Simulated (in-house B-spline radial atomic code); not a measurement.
# Mt⁶⁺: excited configurations in jj coupling

Aim: the energies of several excited configurations of Mt⁶⁺ above a reference configuration, each from its own self-consistent run.

Method: Dirac-Hartree-Fock, average of configuration, Fermi nucleus, basis-set limit. Code: in-house B-spline radial atomic code version 1.

## (1) What is computed

- element: meitnerium (Z = 109)
- charge: +6
- electrons: 103
- configuration: 1s2 2s2 2p6 3s2 3p6 3d10 4s2 4p6 4d10 4f14 5s2 5p6 5d10 5f14 6s2 6p6 6d-3
- Hamiltonian: Dirac-Coulomb
- nucleus: Fermi, rms radius 6.020 fm

In configurations, a minus sign after the shell means j = l − 1/2 and a plus sign j = l + 1/2; the count of electrons follows.

The configuration is taken from the isoelectronic series, and need not be the lowest at this charge.

Settings, as recorded:

```ini
Z = 109
electrons = 103.0
configuration = 1s2 2s2 2p6 3s2 3p6 3d10 4s2 4p6 4d10 4f14 5s2 5p6 5d10 5f14 6s2 6p6 6d-3
hamiltonian = dirac
method = hf
spin_polarised = False
nucleus = fermi
rms_radius = 6.019619753085271
mass_number = 277
atomic_mass = 277.153525
speed_of_light = 137.035999084
```

The reference is known from an earlier run: -43918.226105 hartree in all. Up to eight levels, counted from the top:

```csv
orbital,occupation,energy (eV),<r> (bohr)
5d3/2,4,-350.49,0.6127
5d5/2,6,-323.77,0.6389
6s1/2,2,-201.46,1.005
6p1/2,2,-163.82,1.077
5f5/2,6,-139.50,0.7618
5f7/2,8,-133.89,0.7751
6p3/2,4,-123.14,1.275
6d3/2,3,-79.949,1.563
```

## (2) Run with 1s2 2s2 2p6 3s2 3p6 3d10 4s2 4p6 4d10 4f14 5s2 5p6 5d-3 5d+6 5f14 6s2 6p6 6d-3 10s1

Settings, as recorded:

```ini
Z = 109
electrons = 103.0
configuration = 1s2 2s2 2p6 3s2 3p6 3d10 4s2 4p6 4d10 4f14 5s2 5p6 5d-3 5d+6 5f14 6s2 6p6 6d-3 10s1
hamiltonian = dirac
method = hf
spin_polarised = False
nucleus = fermi
rms_radius = 6.019619753085271
mass_number = 277
atomic_mass = 277.153525
speed_of_light = 137.035999084
```

The program writes no log. Results of the run, from its result record (rounded, main fields):

```text
status: converged
scf [iteration, energy, orbital gradient]:
  - [1, -43885.9613964, 3.61]
  - [2, -43902.5838018, 0.813]
  - [3, -43905.996399, 0.153]
  - [4, -43906.2074407, 0.0549]
  - [5, -43906.2349652, 0.0288]
  - [6, -43906.2376208, 0.00672]
  - [7, -43906.2378988, 0.00506]
  - [8, -43906.2380163, 0.00112]
  - [9, -43906.2380203, 0.000106]
  - [10, -43906.2380205, 8.96e-05]
  - [11, -43906.2380206, 6.41e-06]
  - [12, -43906.2380206, 3.21e-06]
  - [13, -43906.2380206, 3.24e-07]
energy [hartree]: {"total": -43906.2380206, "kinetic": 60774.8110554, "nuclear": -119497.834225, "coulomb": 15451.8461012, "exact_exchange": -635.060952076}
breit [hartree]: {"gaunt": 79.61745, "retardation": -8.127777, "frequency_dependence": -2.258507}
qed [hartree]: {"self_energy": 74.96083, "uehling": -25.34278, "wichmann_kroll": 1.575742}
recoil [hartree]: 0.04352561
total_with_corrections [hartree]: -43785.7695366
orbitals [hartree, bohr; first row names the columns]:
  - ["name", "occ", "eps", "<r>"]
  - ["1s1/2", 2.0, -6574.7992, 0.010342]
  - ["2s1/2", 2.0, -1329.3636, 0.042439]
  - ["2p1/2", 2.0, -1290.7802, 0.033252]
  - ["2p3/2", 4.0, -948.92351, 0.046068]
  - ["3s1/2", 2.0, -359.80514, 0.11201]
  - ["3p1/2", 2.0, -341.63183, 0.10393]
  - ["3p3/2", 4.0, -258.89566, 0.1267]
  - ["3d3/2", 4.0, -231.03517, 0.10831]
  - ["3d5/2", 6.0, -216.50237, 0.11459]
  - ["4s1/2", 2.0, -105.60465, 0.24065]
  - ["4p1/2", 2.0, -96.837181, 0.23661]
  - ["4p3/2", 4.0, -73.315579, 0.27762]
  - ["4d3/2", 4.0, -59.711296, 0.26996]
  - ["4d5/2", 6.0, -55.799319, 0.28091]
  - ["4f5/2", 6.0, -37.966014, 0.26072]
  - ["4f7/2", 8.0, -36.846098, 0.266]
  - ["5s1/2", 2.0, -29.875306, 0.48145]
  - ["5p1/2", 2.0, -25.903725, 0.49083]
  - ["5p3/2", 4.0, -19.441612, 0.57184]
  - ["5d3/2", 3.0, -13.209221, 0.59363]
  - ["5d5/2", 6.0, -12.725868, 0.63477]
  - ["5f5/2", 6.0, -5.8268427, 0.74982]
  - ["5f7/2", 8.0, -5.6918567, 0.75902]
  - ["6s1/2", 2.0, -8.0584369, 0.99175]
  - ["6p1/2", 2.0, -6.6389259, 1.0593]
  - ["6p3/2", 4.0, -5.0777436, 1.244]
  - ["6d3/2", 3.0, -3.9170998, 1.5098]
  - ["10s1/2", 1.0, -0.64911363, 8.146]
sum_r [bohr^k]: {"-1": 1096.982, "1": 53.08434, "2": 111.4238}
energy_minus_base [hartree]: 11.9880847
energy_minus_base_with_corrections [hartree]: 11.9725223
```

Wall time 2.2 s (1 thread, shared host).

energy_minus_base is the energy less that of the reference run.

## (3) Configuration 1s2 2s2 2p6 3s2 3p6 3d10 4s2 4p6 4d10 4f14 5s2 5p6 5d10 5f14 6s2 6p6 6d-2 7g-1

Settings, as recorded:

```ini
Z = 109
electrons = 103.0
configuration = 1s2 2s2 2p6 3s2 3p6 3d10 4s2 4p6 4d10 4f14 5s2 5p6 5d10 5f14 6s2 6p6 6d-2 7g-1
hamiltonian = dirac
method = hf
spin_polarised = False
nucleus = fermi
rms_radius = 6.019619753085271
mass_number = 277
atomic_mass = 277.153525
speed_of_light = 137.035999084
```

From the record:

```text
status: converged
scf [iteration, energy, orbital gradient]:
  - [1, -43898.4743625, 3.61]
  - [2, -43913.1103727, 0.42]
  - [3, -43915.6413894, 0.122]
  - [4, -43915.8048961, 0.0528]
  - [5, -43915.8245919, 0.0119]
  - [6, -43915.8260598, 0.00246]
  - [7, -43915.8261358, 0.000671]
  - [8, -43915.8261459, 7.17e-05]
  - [9, -43915.8261459, 1.42e-06]
  - [10, -43915.8261459, 2.88e-07]
energy [hartree]: {"total": -43915.826146, "kinetic": 60784.5117554, "nuclear": -119561.030345, "coulomb": 15497.8882521, "exact_exchange": -637.195808853}
breit [hartree]: {"gaunt": 79.63732, "retardation": -8.130038, "frequency_dependence": -2.257828}
qed [hartree]: {"self_energy": 74.95585, "uehling": -25.34128, "wichmann_kroll": 1.575651}
recoil [hartree]: 0.0435033
total_with_corrections [hartree]: -43795.342967
orbitals [hartree, bohr; first row names the columns]:
  - ["name", "occ", "eps", "<r>"]
  - ["1s1/2", 2.0, -6574.2042, 0.010342]
  - ["2s1/2", 2.0, -1328.7743, 0.042439]
  - ["2p1/2", 2.0, -1290.1949, 0.033253]
  - ["2p3/2", 4.0, -948.33262, 0.046069]
  - ["3s1/2", 2.0, -359.26238, 0.11201]
  - ["3p1/2", 2.0, -341.0888, 0.10394]
  - ["3p3/2", 4.0, -258.35634, 0.1267]
  - ["3d3/2", 4.0, -230.50226, 0.10831]
  - ["3d5/2", 6.0, -215.95501, 0.1146]
  - ["4s1/2", 2.0, -105.09445, 0.24068]
  - ["4p1/2", 2.0, -96.339254, 0.23662]
  - ["4p3/2", 4.0, -72.809045, 0.27768]
  - ["4d3/2", 4.0, -59.229906, 0.26969]
  - ["4d5/2", 6.0, -55.291516, 0.281]
  - ["4f5/2", 6.0, -37.466899, 0.26088]
  - ["4f7/2", 8.0, -36.335958, 0.26614]
  - ["5s1/2", 2.0, -29.458168, 0.48242]
  - ["5p1/2", 2.0, -25.571168, 0.49236]
  - ["5p3/2", 4.0, -19.053933, 0.57375]
  - ["5d3/2", 4.0, -13.324166, 0.61273]
  - ["5d5/2", 6.0, -12.348494, 0.63863]
  - ["5f5/2", 6.0, -5.5677235, 0.75841]
  - ["5f7/2", 8.0, -5.3660226, 0.77301]
  - ["6s1/2", 2.0, -7.8316151, 1.001]
  - ["6p1/2", 2.0, -6.4141692, 1.0681]
  - ["6p3/2", 4.0, -4.9258183, 1.2621]
  - ["6d3/2", 2.0, -3.3087814, 1.5268]
  - ["7g7/2", 1.0, -0.51943084, 8.5042]
sum_r [bohr^k]: {"-1": 1097.562, "1": 52.94662, "2": 119.771}
energy_minus_base [hartree]: 2.39995931
energy_minus_base_with_corrections [hartree]: 2.39909192
```

Run time: 1.6 s. Hardware: 1 thread, shared host.

## (4) Run with 1s2 2s2 2p6 3s2 3p6 3d10 4s2 4p6 4d10 4f14 5s2 5p6 5d10 5f-6 5f+7 6s2 6p6 6d-2 6d+1 10g+1

Settings, as recorded:

```ini
Z = 109
electrons = 103.0
configuration = 1s2 2s2 2p6 3s2 3p6 3d10 4s2 4p6 4d10 4f14 5s2 5p6 5d10 5f-6 5f+7 6s2 6p6 6d-2 6d+1 10g+1
hamiltonian = dirac
method = hf
spin_polarised = False
nucleus = fermi
rms_radius = 6.019619753085271
mass_number = 277
atomic_mass = 277.153525
speed_of_light = 137.035999084
```

From the record:

```text
status: converged
scf [iteration, energy, orbital gradient]:
  - [1, -43894.5992236, 3.61]
  - [2, -43910.4934142, 0.44]
  - [3, -43913.3564066, 0.122]
  - [4, -43913.5423365, 0.0536]
  - [5, -43913.5642289, 0.0117]
  - [6, -43913.5660615, 0.00303]
  - [7, -43913.5661894, 0.000648]
  - [8, -43913.5661966, 6.88e-05]
  - [9, -43913.5661966, 1.89e-06]
  - [10, -43913.5661966, 2.35e-07]
energy [hartree]: {"total": -43913.5661966, "kinetic": 60783.6445141, "nuclear": -119517.205291, "coulomb": 15455.6613512, "exact_exchange": -635.666770653}
breit [hartree]: {"gaunt": 79.64792, "retardation": -8.131535, "frequency_dependence": -2.258222}
qed [hartree]: {"self_energy": 74.95844, "uehling": -25.34189, "wichmann_kroll": 1.57569}
recoil [hartree]: 0.04350715
total_with_corrections [hartree]: -43793.0722879
orbitals [hartree, bohr; first row names the columns]:
  - ["name", "occ", "eps", "<r>"]
  - ["1s1/2", 2.0, -6574.6132, 0.010342]
  - ["2s1/2", 2.0, -1329.2023, 0.04244]
  - ["2p1/2", 2.0, -1290.6172, 0.033253]
  - ["2p3/2", 4.0, -948.76381, 0.04607]
  - ["3s1/2", 2.0, -359.7177, 0.11201]
  - ["3p1/2", 2.0, -341.54502, 0.10394]
  - ["3p3/2", 4.0, -258.80965, 0.12671]
  - ["3d3/2", 4.0, -230.96056, 0.10831]
  - ["3d5/2", 6.0, -216.40385, 0.1146]
  - ["4s1/2", 2.0, -105.54561, 0.24066]
  - ["4p1/2", 2.0, -96.791227, 0.2366]
  - ["4p3/2", 4.0, -73.255705, 0.27765]
  - ["4d3/2", 4.0, -59.678312, 0.26966]
  - ["4d5/2", 6.0, -55.737751, 0.28094]
  - ["4f5/2", 6.0, -37.920617, 0.26081]
  - ["4f7/2", 8.0, -36.774634, 0.26635]
  - ["5s1/2", 2.0, -29.884615, 0.48197]
  - ["5p1/2", 2.0, -26.002977, 0.49186]
  - ["5p3/2", 4.0, -19.445762, 0.57245]
  - ["5d3/2", 4.0, -13.728899, 0.61068]
  - ["5d5/2", 6.0, -12.697206, 0.63591]
  - ["5f5/2", 6.0, -5.9305218, 0.74872]
  - ["5f7/2", 7.0, -5.714566, 0.76376]
  - ["6s1/2", 2.0, -8.1182538, 0.99337]
  - ["6p1/2", 2.0, -6.6811038, 1.0567]
  - ["6p3/2", 4.0, -5.1676828, 1.2477]
  - ["6d3/2", 2.0, -3.4822254, 1.4958]
  - ["6d5/2", 1.0, -3.3335225, 1.5642]
  - ["10g9/2", 1.0, -0.25494433, 18.981]
sum_r [bohr^k]: {"-1": 1097.16, "1": 63.90303, "2": 447.0644}
energy_minus_base [hartree]: 4.65990865
energy_minus_base_with_corrections [hartree]: 4.66977105
```

Run time: 1.8 s. Hardware: 1 thread, shared host.

[end of part 1 of 2]
